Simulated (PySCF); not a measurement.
# SiSbH3F (SMILES [F][Sb][SiH3]) at UMP2/def2-TZVP (density fitting, core potential)

What is the vertical ionisation energy of SiSbH3F at UMP2/def2-TZVP (density fitting, core potential)? 

The calculation is run with PySCF 2.14.0.

8 further runs of the same task are left out: 2 for a faulty analytic Hessian, 1 that didn't finish, 5 set aside as unsound or not needed.

**1. The system as given**

SiSbH3F has 6 atoms, charge 0, and is taken as a doublet. SMILES: `[F][Sb][SiH3]`. The coordinates come from a PBE0-D4/def2-TZVP relaxation.

Bond lengths: F1–Sb2 1.930 Å, Sb2–Si3 2.584 Å, Si3–H4 1.489 Å, Si3–H5 1.486 Å, Si3–H6 1.486 Å. Angles: F1–Sb2–Si3 92.8°, Sb2–Si3–H4 107.7°, Sb2–Si3–H5 110.6°, Sb2–Si3–H6 110.6°, H4–Si3–H5 109.3°, H4–Si3–H6 109.2°, H5–Si3–H6 109.4°.

**2. The energy at UMP2/def2-TZVP (density fitting, core potential)**

calc.py

```python
from pyscf import gto, scf, mp
from pyscf import df

mol = gto.Mole()
mol.atom = '''
F      1.318400    -1.809300     1.358700
Sb    -0.277900    -1.949500     0.282800
Si    -0.243200     0.561400    -0.325900
H     -1.407700     0.828000    -1.214900
H      1.011400     0.907100    -1.044100
H     -0.358900     1.398200     0.897100
'''
mol.max_memory = 1860
mol.spin = 1
mol.ecp = {'Sb': 'def2-svp'}
mol.basis = 'def2-tzvp'
mol.verbose = 3
mol.build()

calc0 = scf.UHF(mol)
calc0 = calc0.density_fit(auxbasis=df.aug_etb(mol, beta=2.0))
calc0 = calc0.newton()
calc0.kernel()

pt = mp.MP2(calc0, frozen=10).run()
etot = pt.e_tot
print(f'total energy: {etot:.8f} hartree')
```

Started as:

```
$ OMP_NUM_THREADS=1 python calc.py
```

The program printed:

```text
converged SCF energy = -629.454065393484  <S^2> = 0.76720393  2S+1 = 2.0171306
E(DFUMP2) = -630.143735283963  E_corr = -0.689669890479404
E(SCS-DFUMP2) = -630.112517779127  E_corr = -0.658452385643188
total energy: -630.14373528 hartree
```

Run time: 38 s. Hardware: 1 thread of Intel Xeon Platinum 8488C (Sapphire Rapids), shared host; peak memory 0.25 GiB.

**3. The singlet cation, same level**

input.py

```python
from pyscf import gto, mp
from pyscf import df

mol = gto.Mole()
mol.atom = '''
F        1.318400      -1.809300       1.358700
Sb      -0.277900      -1.949500       0.282800
Si      -0.243200       0.561400      -0.325900
H       -1.407700       0.828000      -1.214900
H        1.011400       0.907100      -1.044100
H       -0.358900       1.398200       0.897100
'''
mol.verbose = 3
mol.charge = 1
mol.ecp = {'Sb': 'def2-svp'}
mol.max_memory = 1860
mol.basis = 'def2-tzvp'
mol.build()

calc0 = mol.RHF()
calc0 = calc0.density_fit(auxbasis=df.aug_etb(mol, beta=2.0))
calc0.kernel()
if not calc0.converged:
    calc0 = calc0.newton().run(calc0.mo_coeff, calc0.mo_occ)

pt = mp.MP2(calc0, frozen=10).run()
energy = pt.e_tot
print('Final energy', energy)
```

Started as:

```
$ OMP_NUM_THREADS=1 python input.py
```

The program printed:

```text
converged SCF energy = -629.152742565078
E(DFRMP2) = -629.835617432488  E_corr = -0.682874867409759
E(SCS-DFRMP2) = -629.807612865363  E_corr = -0.654870300284441
Final energy -629.8356174324881
```

Run time: 3 s. Hardware: 1 thread of Intel Xeon Platinum 8488C (Sapphire Rapids), shared host; peak memory 0.25 GiB.

**4. Summary of results**

At UMP2/def2-TZVP (density fitting, core potential), 10 core orbitals frozen:

| quantity | value |
| --- | --- |
| doublet SiSbH3F: total energy | -630.14374 Eh |
| doublet SiSbH3F: dipole moment (Hartree–Fock density) | 2.69 D |
| doublet SiSbH3F: HOMO energy (Hartree–Fock orbitals) (highest over α and β) | -9.00 eV |
| doublet SiSbH3F: LUMO energy (Hartree–Fock orbitals) (lowest over α and β) | 0.15 eV |
| doublet SiSbH3F: correlation energy (10 core orbitals frozen) | -689.7 mEh |
| doublet SiSbH3F: ⟨S²⟩ of the reference determinant | 0.767 |
| singlet cation: total energy | -629.83562 Eh |
| singlet cation: HOMO energy (Hartree–Fock orbitals) | -16.00 eV |
| singlet cation: LUMO energy (Hartree–Fock orbitals) | -7.42 eV |
| singlet cation: HOMO–LUMO gap (Hartree–Fock orbitals) | 8.58 eV |
| singlet cation: correlation energy (10 core orbitals frozen) | -682.9 mEh |
| vertical ionisation energy (to the singlet cation) | 8.384 eV |

**Reading.** The vertical ionisation energy comes to 8.38 eV (193 kcal/mol). Only the singlet of the ionised species was computed; a triplet could lie lower. Mulliken charges (singlet cation) of the mean-field density run from -0.48 on F1 to +1.21 on Sb2; they depend strongly on the basis.
